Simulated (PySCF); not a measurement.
# B3H5O: NMR shifts at several levels of theory

Aim: compute the NMR shifts of B3H5O (`BBOB`) at several levels, and see how far they spread and what each costs.

Programs: PySCF 2.14.0, with density-fitted response routines of our own. Each step states its level of theory. These are calculated values for one molecule in the gas phase, unless marked as measured. Atoms are numbered from 0 throughout.

**1. Starting geometry**

9 atoms, charge 0, multiplicity 1; geometry from: GFN2-xTB. The atoms were then displaced at random by about 0.01 Å, so the start is not that level's minimum.

Bonds of the start (Å): B0–B1 1.70, B1–O2 1.32, O2–B3 1.24, B0–H4 1.17, B0–H5 1.15, B1–H6 1.20, B3–H7 1.19, B3–H8 1.22.

**2. Relaxing the molecule at PBE0-D3(BJ)/def2-SVP**

The job: settings as JSON, then the geometry in Å.

```
{"job": {"xc": "PBE0", "basis": "def2-SVP", "d3": "d3bj", "grid": 1, "shake": 0.01, "kind": "geom"}, "charge": 0, "multiplicity": 1}
B      1.854260    -0.448630    -0.033350
B      0.513370     0.590350    -0.002120
O     -0.759040     0.253170     0.000710
B     -1.945370    -0.109990     0.016070
H      2.358310    -0.738710    -1.048000
H      2.352290    -0.791490     0.940770
H      0.749470     1.768460     0.029070
H     -2.540920    -0.242380    -1.007440
H     -2.524560    -0.297950     1.070550
```

Started as:

```bash
$ OMP_NUM_THREADS=1 python probes_run.py task.json out
```

One launch serves the whole session: the jobs run in the order shown.

Output:

```text
step   0  E = -152.47070524  max force = 0.103531
step   1  E = -152.48281625  max force = 0.022860
step   2  E = -152.48332606  max force = 0.010709
step   3  E = -152.48346387  max force = 0.001686
step   4  E = -152.48347774  max force = 0.000655
step   5  E = -152.48348288  max force = 0.000346
optimisation converged
```

Run time: 11 s. Hardware: 1 thread of Arm Neoverse V1, shared host; peak memory 0.33 GiB.

Step by step:

```csv
step,energy from step 0 (eV),largest force component (eV/Å)
0,0.0000,5.3238
1,-0.3296,1.1755
2,-0.3434,0.5507
3,-0.3472,0.0867
4,-0.3476,0.0337
5,-0.3477,0.0178
```

Close pairs (by a distance rule), those that changed most:

```csv
bond,before (Å),after (Å),change (Å)
O2–B3,1.241,1.332,+0.091
B0–H5,1.147,1.212,+0.065
B0–H4,1.169,1.212,+0.042
B1–O2,1.316,1.341,+0.024
B1–H6,1.202,1.221,+0.019
B3–H7,1.192,1.210,+0.019
B0–B1,1.697,1.685,-0.012
B3–H8,1.218,1.210,-0.007
```

The next job starts from the end point, and lists it.

```csv
at the end point,value
point group (found at 0.08 Å tolerance),Cs
"rotational constants (GHz, main isotopes)","30.547, 4.111, 3.868"
dipole moment (D),0.30
```

**3. Shielding tensors: HF/pcSseg-2**

The job: settings as JSON, then the geometry in Å.

```
{"job": {"kind": "nmr", "xc": "HF", "basis": "pcSseg-2", "pop": false}, "charge": 0, "multiplicity": 1}
B      2.233096    -0.193517     0.093982
B      0.925346     0.867419     0.140622
O     -0.359292     0.484325     0.145430
B     -1.626135     0.074115     0.161612
H      2.739969    -0.538620    -0.951013
H      2.766740    -0.591239     1.106569
H      1.138939     2.069080     0.171653
H     -2.202058    -0.073957    -0.892639
H     -2.153612    -0.133112     1.230999
```

With the program's defaults for keys left out, this is: GIAO HF/pcSseg-2 NMR shielding, non-relativistic, gas phase.

Output:

```text
final grid: 71696 points
cycle   1  E = -151.8295898985  dE =  3.229e-01  |g| = 5.131e-01  |ddm| = 1.918e+00
cycle   2  E = -151.8917959624  dE = -6.221e-02  |g| = 2.891e-01  |ddm| = 4.606e-01
cycle   3  E = -151.9067683340  dE = -1.497e-02  |g| = 6.717e-02  |ddm| = 2.014e-01
cycle   4  E = -151.9082250592  dE = -1.457e-03  |g| = 7.046e-03  |ddm| = 1.498e-01
cycle   5  E = -151.9082586920  dE = -3.363e-05  |g| = 1.957e-03  |ddm| = 1.718e-02
cycle   6  E = -151.9082632036  dE = -4.512e-06  |g| = 8.198e-04  |ddm| = 5.151e-03
cycle   7  E = -151.9082642502  dE = -1.047e-06  |g| = 3.245e-04  |ddm| = 1.679e-03
cycle   8  E = -151.9082644532  dE = -2.031e-07  |g| = 8.154e-05  |ddm| = 9.632e-04
cycle   9  E = -151.9082644615  dE = -8.321e-09  |g| = 1.838e-05  |ddm| = 2.296e-04
cycle  10  E = -151.9082644618  dE = -2.764e-10  |g| = 5.202e-06  |ddm| = 4.001e-05
converged SCF energy = -151.9082644618

GIAO shielding tensors (ppm)
atom      isotropic    diamagn.    paramagn.     s11        s22        s33       span
  0 B       19.804     189.989    -170.185    -75.048    -11.470    145.931    220.978
  1 B       56.199     190.869    -134.670    -17.406     70.949    115.053    132.460
  2 O       53.931     421.122    -367.191   -127.402    138.405    150.791    278.194
  3 B       72.045     191.492    -119.447     30.728     72.161    113.245     82.517
  4 H       23.387      29.148      -5.761     14.294     26.539     29.328     15.034
  5 H       23.391      28.995      -5.604     14.299     26.538     29.335     15.036
  6 H       25.845      27.638      -1.793     23.935     26.207     27.393      3.458
  7 H       26.652      29.371      -2.719     25.793     26.852     27.312      1.520
  8 H       26.662      28.906      -2.244     25.788     26.865     27.333      1.545
```

Run time: 7.2 s. Hardware: 1 thread of Arm Neoverse V1, shared host; peak memory 0.88 GiB.

Shifts follow as δ = σ(reference) − σ, with reference shieldings (ppm) from runs at the same level and on the same kind of geometry: ¹H TMS 31.68, ¹⁷O H2O 326.3, ¹¹B BF3·OEt2 114.5. The references are single molecules in the gas phase, so shifts against H2O, NH3, PH3, H3PO4 or CFCl3 are not on the usual liquid scales and can be off by tens of ppm. Atoms listed in one row are averaged.

```csv
atoms,environment,σ (ppm),δ (ppm)
"H4, H5",hydrogen on a boron bonded to B,23.39,8.29
H6,"hydrogen on a boron bonded to B, O",25.84,5.84
"H7, H8",hydrogen on a boron bonded to O,26.66,5.02
B0,"boron bonded to B, 2 H",19.8,94.7
B1,"boron bonded to B, O, H",56.2,58.3
B3,"boron bonded to O, 2 H",72.0,42.5
O2,oxygen bonded to 2 B,53.9,272.4
```

**4. NMR shieldings: LDA/pcSseg-2**

The job, as its differences from that of step 3:

```diff
@@ -1,2 +1,2 @@
-{"job": {"kind": "nmr", "xc": "HF", "basis": "pcSseg-2", "pop": false}, "charge": 0, "multiplicity": 1}
+{"job": {"kind": "nmr", "xc": "LDA", "basis": "pcSseg-2", "pop": false}, "charge": 0, "multiplicity": 1}
 B      2.233096    -0.193517     0.093982
```

Level: GIAO LDA/pcSseg-2 NMR shielding, non-relativistic, gas phase.

Output:

```text
coarse grid: 7448 points
cycle   1  E = -151.3145101936  dE =  1.066e-01  |g| = 6.931e-01  |ddm| = 2.540e+00
cycle   2  E = -150.7352044918  dE =  5.793e-01  |g| = 1.811e+00  |ddm| = 1.079e+00
cycle   3  E = -151.3989531389  dE = -6.637e-01  |g| = 1.815e-01  |ddm| = 7.920e-01
cycle   4  E = -151.4067344609  dE = -7.781e-03  |g| = 4.965e-02  |ddm| = 2.324e-01
cycle   5  E = -151.4075582832  dE = -8.238e-04  |g| = 1.463e-02  |ddm| = 7.391e-02
cycle   6  E = -151.4076237253  dE = -6.544e-05  |g| = 5.664e-03  |ddm| = 1.688e-02
cycle   7  E = -151.4076328723  dE = -9.147e-06  |g| = 1.117e-03  |ddm| = 6.111e-03
final grid: 71696 points
cycle   8  E = -151.4108678440  dE = -9.279e-05  |g| = 2.946e-03  |ddm| = 4.403e-02
cycle   9  E = -151.4108647096  dE =  3.134e-06  |g| = 5.026e-03  |ddm| = 5.766e-03
cycle  10  E = -151.4108695855  dE = -4.876e-06  |g| = 1.443e-03  |ddm| = 2.923e-03
cycle  11  E = -151.4108699588  dE = -3.733e-07  |g| = 2.868e-04  |ddm| = 1.005e-03
cycle  12  E = -151.4108699832  dE = -2.447e-08  |g| = 7.066e-05  |ddm| = 3.242e-04
cycle  13  E = -151.4108699849  dE = -1.619e-09  |g| = 1.683e-05  |ddm| = 8.029e-05
cycle  14  E = -151.4108699849  dE = -8.737e-11  |g| = 3.471e-06  |ddm| = 2.303e-05
converged SCF energy = -151.4108699849

GIAO shielding tensors (ppm)
atom      isotropic    diamagn.    paramagn.     s11        s22        s33       span
  0 B      -29.634     193.229    -222.863   -146.632    -75.788    133.519    280.151
  1 B       29.855     193.687    -163.833    -48.694     43.081     95.176    143.870
  2 O      -54.958     404.531    -459.489   -260.271     29.373     66.026    326.296
  3 B       45.825     195.444    -149.619     -6.501     44.901     99.075    105.577
  4 H       20.682      28.544      -7.862      8.382     25.312     28.352     19.969
  5 H       20.686      28.477      -7.790      8.391     25.309     28.359     19.968
  6 H       23.708      27.523      -3.815     20.527     24.325     26.272      5.745
  7 H       25.043      29.158      -4.115     24.248     24.877     26.004      1.756
  8 H       25.050      28.901      -3.851     24.265     24.866     26.020      1.755
```

Run time: 17 s. Hardware: 1 thread of Arm Neoverse V1, shared host; peak memory 0.79 GiB.

Key values: δ B0 120.6, B1 61.1, B3 45.1, O2 389.3, H4 10.09, H6 7.06 ppm (means over like atoms).

**5. NMR shieldings: PBE/pcSseg-2**

The job, as its differences from that of step 4:

```diff
@@ -1,2 +1,2 @@
-{"job": {"kind": "nmr", "xc": "LDA", "basis": "pcSseg-2", "pop": false}, "charge": 0, "multiplicity": 1}
+{"job": {"kind": "nmr", "xc": "PBE", "basis": "pcSseg-2", "pop": false}, "charge": 0, "multiplicity": 1}
 B      2.233096    -0.193517     0.093982
```

With the program's defaults for keys left out, this is: GIAO PBE/pcSseg-2 NMR shielding, non-relativistic, gas phase.

Output:

```text
coarse grid: 7448 points
cycle   1  E = -152.5283860076  dE =  1.085e-01  |g| = 6.817e-01  |ddm| = 1.945e+00
cycle   2  E = -151.9904749840  dE =  5.379e-01  |g| = 1.749e+00  |ddm| = 1.051e+00
cycle   3  E = -152.6098723593  dE = -6.194e-01  |g| = 1.695e-01  |ddm| = 7.803e-01
cycle   4  E = -152.6166713175  dE = -6.799e-03  |g| = 4.472e-02  |ddm| = 1.935e-01
cycle   5  E = -152.6173486465  dE = -6.773e-04  |g| = 1.297e-02  |ddm| = 6.498e-02
cycle   6  E = -152.6174016752  dE = -5.303e-05  |g| = 4.643e-03  |ddm| = 1.475e-02
cycle   7  E = -152.6174077381  dE = -6.063e-06  |g| = 9.547e-04  |ddm| = 5.055e-03
final grid: 71696 points
cycle   8  E = -152.6269723917  dE = -1.200e-04  |g| = 9.618e-03  |ddm| = 6.037e-02
cycle   9  E = -152.6269135921  dE =  5.880e-05  |g| = 2.064e-02  |ddm| = 1.699e-02
cycle  10  E = -152.6269900096  dE = -7.642e-05  |g| = 2.668e-03  |ddm| = 9.131e-03
cycle  11  E = -152.6269919688  dE = -1.959e-06  |g| = 1.867e-04  |ddm| = 2.960e-03
cycle  12  E = -152.6269919782  dE = -9.386e-09  |g| = 8.670e-05  |ddm| = 2.853e-04
cycle  13  E = -152.6269919804  dE = -2.144e-09  |g| = 2.181e-05  |ddm| = 1.109e-04
cycle  14  E = -152.6269919805  dE = -1.275e-10  |g| = 7.908e-06  |ddm| = 2.483e-05
converged SCF energy = -152.6269919805

GIAO shielding tensors (ppm)
atom      isotropic    diamagn.    paramagn.     s11        s22        s33       span
  0 B      -14.329     192.954    -207.283   -121.376    -55.867    134.255    255.631
  1 B       35.961     193.644    -157.683    -37.248     47.671     97.460    134.708
  2 O      -36.743     401.701    -438.444   -227.684     44.453     73.004    300.688
  3 B       51.413     195.159    -143.746      5.500     48.963     99.776     94.276
  4 H       21.748      29.000      -7.252     10.589     25.815     28.840     18.250
  5 H       21.752      28.890      -7.138     10.597     25.812     28.846     18.250
  6 H       24.364      27.779      -3.415     21.536     24.909     26.647      5.111
  7 H       25.612      29.447      -3.835     25.122     25.348     26.366      1.244
  8 H       25.619      29.135      -3.515     25.138     25.338     26.382      1.244
```

It took 20 s on 1 thread of Arm Neoverse V1, shared host; peak memory 0.73 GiB.

In short: δ B0 107.0, B1 56.7, B3 41.3, O2 364.6, H4 9.43, H6 6.81 ppm (means over like atoms).

**6. NMR shieldings: BLYP/pcSseg-2**

The job, as its differences from that of step 5:

```diff
@@ -1,2 +1,2 @@
-{"job": {"kind": "nmr", "xc": "PBE", "basis": "pcSseg-2", "pop": false}, "charge": 0, "multiplicity": 1}
+{"job": {"kind": "nmr", "xc": "BLYP", "basis": "pcSseg-2", "pop": false}, "charge": 0, "multiplicity": 1}
 B      2.233096    -0.193517     0.093982
```

Method: GIAO BLYP/pcSseg-2 NMR shielding, non-relativistic, gas phase.

Output:

```text
coarse grid: 7448 points
cycle   1  E = -152.6811616386  dE =  1.089e-01  |g| = 7.573e-01  |ddm| = 1.901e+00
cycle   2  E = -151.9850164278  dE =  6.961e-01  |g| = 1.964e+00  |ddm| = 1.147e+00
cycle   3  E = -152.7772021610  dE = -7.922e-01  |g| = 1.913e-01  |ddm| = 8.765e-01
cycle   4  E = -152.7856974305  dE = -8.495e-03  |g| = 5.155e-02  |ddm| = 2.078e-01
cycle   5  E = -152.7866076744  dE = -9.102e-04  |g| = 1.495e-02  |ddm| = 7.563e-02
cycle   6  E = -152.7866815285  dE = -7.385e-05  |g| = 4.820e-03  |ddm| = 1.719e-02
cycle   7  E = -152.7866881430  dE = -6.615e-06  |g| = 1.056e-03  |ddm| = 5.578e-03
final grid: 71696 points
cycle   8  E = -152.7985597831  dE = -1.095e-04  |g| = 2.913e-03  |ddm| = 4.979e-02
cycle   9  E = -152.7985601196  dE = -3.365e-07  |g| = 2.645e-03  |ddm| = 6.448e-03
cycle  10  E = -152.7985622779  dE = -2.158e-06  |g| = 6.871e-04  |ddm| = 3.513e-03
cycle  11  E = -152.7985623247  dE = -4.681e-08  |g| = 5.467e-04  |ddm| = 5.394e-04
cycle  12  E = -152.7985623808  dE = -5.610e-08  |g| = 7.771e-05  |ddm| = 2.885e-04
cycle  13  E = -152.7985623824  dE = -1.549e-09  |g| = 3.062e-05  |ddm| = 8.881e-05
cycle  14  E = -152.7985623827  dE = -2.964e-10  |g| = 4.920e-06  |ddm| = 3.769e-05
converged SCF energy = -152.7985623827

GIAO shielding tensors (ppm)
atom      isotropic    diamagn.    paramagn.     s11        s22        s33       span
  0 B      -13.587     191.530    -205.117   -118.791    -53.668    131.697    250.488
  1 B       34.534     191.087    -156.552    -38.352     46.714     95.241    133.593
  2 O      -35.388     399.859    -435.246   -225.179     45.632     73.383    298.561
  3 B       50.289     192.915    -142.627      5.481     47.669     97.716     92.236
  4 H       22.289      29.137      -6.848     11.527     26.207     29.133     17.607
  5 H       22.293      29.056      -6.763     11.534     26.205     29.140     17.606
  6 H       24.745      28.125      -3.380     22.049     25.283     26.901      4.852
  7 H       25.922      29.560      -3.638     25.511     25.605     26.649      1.138
  8 H       25.929      29.312      -3.383     25.525     25.597     26.665      1.140
```

Run time: 20 s. Hardware: 1 thread of Arm Neoverse V1, shared host; peak memory 0.85 GiB.

In short: δ B0 104.7, B1 56.6, B3 40.8, O2 360.6, H4 9.08, H6 6.63 ppm (means over like atoms).

**7. NMR shieldings: BP86/pcSseg-2**

The job, as its differences from that of step 6:

```diff
@@ -1,2 +1,2 @@
-{"job": {"kind": "nmr", "xc": "BLYP", "basis": "pcSseg-2", "pop": false}, "charge": 0, "multiplicity": 1}
+{"job": {"kind": "nmr", "xc": "BP86", "basis": "pcSseg-2", "pop": false}, "charge": 0, "multiplicity": 1}
 B      2.233096    -0.193517     0.093982
```

Method: GIAO BP86/pcSseg-2 NMR shielding, non-relativistic, gas phase.

Output:

```text
coarse grid: 7448 points
cycle   1  E = -152.7371252543  dE =  1.108e-01  |g| = 6.967e-01  |ddm| = 1.909e+00
cycle   2  E = -152.1870838836  dE =  5.500e-01  |g| = 1.771e+00  |ddm| = 1.011e+00
cycle   3  E = -152.8208505275  dE = -6.338e-01  |g| = 1.673e-01  |ddm| = 7.668e-01
cycle   4  E = -152.8274889517  dE = -6.638e-03  |g| = 4.275e-02  |ddm| = 1.794e-01
cycle   5  E = -152.8280958774  dE = -6.069e-04  |g| = 1.281e-02  |ddm| = 6.061e-02
cycle   6  E = -152.8281475132  dE = -5.164e-05  |g| = 4.518e-03  |ddm| = 1.431e-02
cycle   7  E = -152.8281531967  dE = -5.684e-06  |g| = 9.704e-04  |ddm| = 4.886e-03
final grid: 71696 points
cycle   8  E = -152.8379378235  dE = -1.092e-04  |g| = 5.920e-03  |ddm| = 5.165e-02
cycle   9  E = -152.8379204431  dE =  1.738e-05  |g| = 1.163e-02  |ddm| = 1.135e-02
cycle  10  E = -152.8379448317  dE = -2.439e-05  |g| = 2.047e-03  |ddm| = 5.549e-03
cycle  11  E = -152.8379458738  dE = -1.042e-06  |g| = 2.104e-04  |ddm| = 1.997e-03
cycle  12  E = -152.8379458869  dE = -1.309e-08  |g| = 5.255e-05  |ddm| = 2.597e-04
cycle  13  E = -152.8379458878  dE = -8.591e-10  |g| = 1.308e-05  |ddm| = 6.851e-05
converged SCF energy = -152.8379458878

GIAO shielding tensors (ppm)
atom      isotropic    diamagn.    paramagn.     s11        s22        s33       span
  0 B      -11.196     192.905    -204.101   -116.300    -51.606    134.318    250.618
  1 B       37.290     193.342    -156.051    -35.167     48.990     98.048    133.215
  2 O      -32.210     401.464    -433.674   -219.876     47.597     75.648    295.524
  3 B       52.598     194.938    -142.340      7.594     50.146    100.053     92.460
  4 H       21.923      29.043      -7.120     10.975     25.889     28.905     17.931
  5 H       21.927      28.922      -6.995     10.982     25.886     28.912     17.930
  6 H       24.477      27.799      -3.322     21.724     25.007     26.699      4.975
  7 H       25.700      29.499      -3.799     25.269     25.416     26.417      1.148
  8 H       25.708      29.177      -3.469     25.284     25.406     26.433      1.148
```

It took 19 s on 1 thread of Arm Neoverse V1, shared host; peak memory 0.73 GiB.

In short: δ B0 104.5, B1 56.1, B3 40.7, O2 358.3, H4 9.31, H6 6.76 ppm (means over like atoms).

**8. Shielding tensors: OPBE/pcSseg-2**

The job, as its differences from that of step 7:

```diff
@@ -1,2 +1,2 @@
-{"job": {"kind": "nmr", "xc": "BP86", "basis": "pcSseg-2", "pop": false}, "charge": 0, "multiplicity": 1}
+{"job": {"kind": "nmr", "xc": "OPBE", "basis": "pcSseg-2", "pop": false}, "charge": 0, "multiplicity": 1}
 B      2.233096    -0.193517     0.093982
```

Method: GIAO OPBE/pcSseg-2 NMR shielding, non-relativistic, gas phase.

Output:

```text
coarse grid: 7448 points
cycle   1  E = -152.6614265287  dE =  1.018e-01  |g| = 6.213e-01  |ddm| = 1.922e+00
cycle   2  E = -152.2632932016  dE =  3.981e-01  |g| = 1.514e+00  |ddm| = 9.862e-01
cycle   3  E = -152.7332129972  dE = -4.699e-01  |g| = 1.383e-01  |ddm| = 7.032e-01
cycle   4  E = -152.7379088754  dE = -4.696e-03  |g| = 3.705e-02  |ddm| = 1.742e-01
cycle   5  E = -152.7383681021  dE = -4.592e-04  |g| = 1.028e-02  |ddm| = 5.496e-02
cycle   6  E = -152.7384000966  dE = -3.199e-05  |g| = 3.784e-03  |ddm| = 1.164e-02
cycle   7  E = -152.7384040156  dE = -3.919e-06  |g| = 8.827e-04  |ddm| = 4.145e-03
final grid: 71696 points
cycle   8  E = -152.7467410456  dE = -2.184e-04  |g| = 2.289e-02  |ddm| = 8.754e-02
cycle   9  E = -152.7464050674  dE =  3.360e-04  |g| = 4.880e-02  |ddm| = 3.853e-02
cycle  10  E = -152.7468418723  dE = -4.368e-04  |g| = 4.590e-03  |ddm| = 2.109e-02
cycle  11  E = -152.7468483369  dE = -6.465e-06  |g| = 3.087e-04  |ddm| = 5.856e-03
cycle  12  E = -152.7468483567  dE = -1.979e-08  |g| = 1.799e-04  |ddm| = 4.773e-04
cycle  13  E = -152.7468483655  dE = -8.814e-09  |g| = 4.943e-05  |ddm| = 2.030e-04
cycle  14  E = -152.7468483662  dE = -7.010e-10  |g| = 1.073e-05  |ddm| = 4.844e-05
converged SCF energy = -152.7468483662

GIAO shielding tensors (ppm)
atom      isotropic    diamagn.    paramagn.     s11        s22        s33       span
  0 B       -0.286     194.330    -194.616    -99.701    -39.131    137.975    237.676
  1 B       43.950     196.605    -152.655    -25.211     54.304    102.758    127.969
  2 O      -12.059     407.423    -419.482   -188.064     63.822     88.065    276.129
  3 B       58.384     197.348    -138.965     15.842     55.732    103.577     87.735
  4 H       21.977      29.257      -7.279     11.363     25.709     28.860     17.498
  5 H       21.981      29.069      -7.088     11.370     25.707     28.867     17.497
  6 H       24.415      27.568      -3.153     21.716     24.925     26.605      4.890
  7 H       25.664      29.581      -3.917     25.314     25.399     26.278      0.964
  8 H       25.671      29.139      -3.467     25.328     25.393     26.292      0.965
```

It took 20 s on 1 thread of Arm Neoverse V1, shared host; peak memory 0.85 GiB.

Key values: δ B0 98.0, B1 53.8, B3 39.3, O2 341.3, H4 9.22, H6 6.78 ppm (means over like atoms).

**9. Nuclear shieldings: KT2/pcSseg-2**

The job, as its differences from that of step 8:

```diff
@@ -1,2 +1,2 @@
-{"job": {"kind": "nmr", "xc": "OPBE", "basis": "pcSseg-2", "pop": false}, "charge": 0, "multiplicity": 1}
+{"job": {"kind": "nmr", "xc": "KT2", "basis": "pcSseg-2", "pop": false}, "charge": 0, "multiplicity": 1}
 B      2.233096    -0.193517     0.093982
```

With the program's defaults for keys left out, this is: GIAO KT2/pcSseg-2 NMR shielding, non-relativistic, gas phase.

Output:

```text
coarse grid: 7448 points
cycle   1  E = -155.3172812705  dE =  1.495e-01  |g| = 7.430e-01  |ddm| = 2.689e+00
cycle   2  E = -154.6596664517  dE =  6.576e-01  |g| = 1.880e+00  |ddm| = 1.118e+00
cycle   3  E = -155.4159778582  dE = -7.563e-01  |g| = 1.522e-01  |ddm| = 8.743e-01
cycle   4  E = -155.4218003094  dE = -5.822e-03  |g| = 4.378e-02  |ddm| = 1.845e-01
cycle   5  E = -155.4224282103  dE = -6.279e-04  |g| = 1.250e-02  |ddm| = 5.996e-02
cycle   6  E = -155.4224776533  dE = -4.944e-05  |g| = 4.508e-03  |ddm| = 1.502e-02
cycle   7  E = -155.4224835111  dE = -5.858e-06  |g| = 1.086e-03  |ddm| = 5.678e-03
final grid: 71696 points
cycle   8  E = -155.4435063868  dE = -2.512e-04  |g| = 3.244e-03  |ddm| = 3.032e-01
cycle   9  E = -155.4435069698  dE = -5.830e-07  |g| = 2.597e-03  |ddm| = 8.069e-03
cycle  10  E = -155.4435090918  dE = -2.122e-06  |g| = 7.999e-04  |ddm| = 4.638e-03
cycle  11  E = -155.4435092770  dE = -1.851e-07  |g| = 2.567e-04  |ddm| = 9.159e-04
cycle  12  E = -155.4435092925  dE = -1.554e-08  |g| = 1.286e-04  |ddm| = 3.401e-04
cycle  13  E = -155.4435092957  dE = -3.200e-09  |g| = 3.835e-05  |ddm| = 7.612e-05
cycle  14  E = -155.4435092960  dE = -3.293e-10  |g| = 3.257e-06  |ddm| = 3.383e-05
converged SCF energy = -155.4435092960

GIAO shielding tensors (ppm)
atom      isotropic    diamagn.    paramagn.     s11        s22        s33       span
  0 B       -1.038     194.206    -195.244    -99.142    -41.360    137.387    236.529
  1 B       44.610     194.619    -150.009    -23.568     57.004    100.393    123.960
  2 O      -22.633     392.597    -415.230   -207.430     58.167     81.365    288.795
  3 B       59.135     196.164    -137.029     16.798     58.571    102.037     85.239
  4 H       22.099      28.859      -6.761     11.672     25.847     28.777     17.105
  5 H       22.103      28.664      -6.561     11.679     25.844     28.784     17.105
  6 H       24.550      26.851      -2.301     22.102     25.011     26.539      4.437
  7 H       25.759      29.019      -3.260     25.256     25.601     26.422      1.166
  8 H       25.767      28.531      -2.764     25.244     25.621     26.436      1.192
```

It took 20 s on 1 thread of Arm Neoverse V1, shared host; peak memory 0.85 GiB.

Key values: δ B0 99.3, B1 53.7, B3 39.2, O2 347.0, H4 9.08, H6 6.63 ppm (means over like atoms).

(Continued in part 2 of 2.)
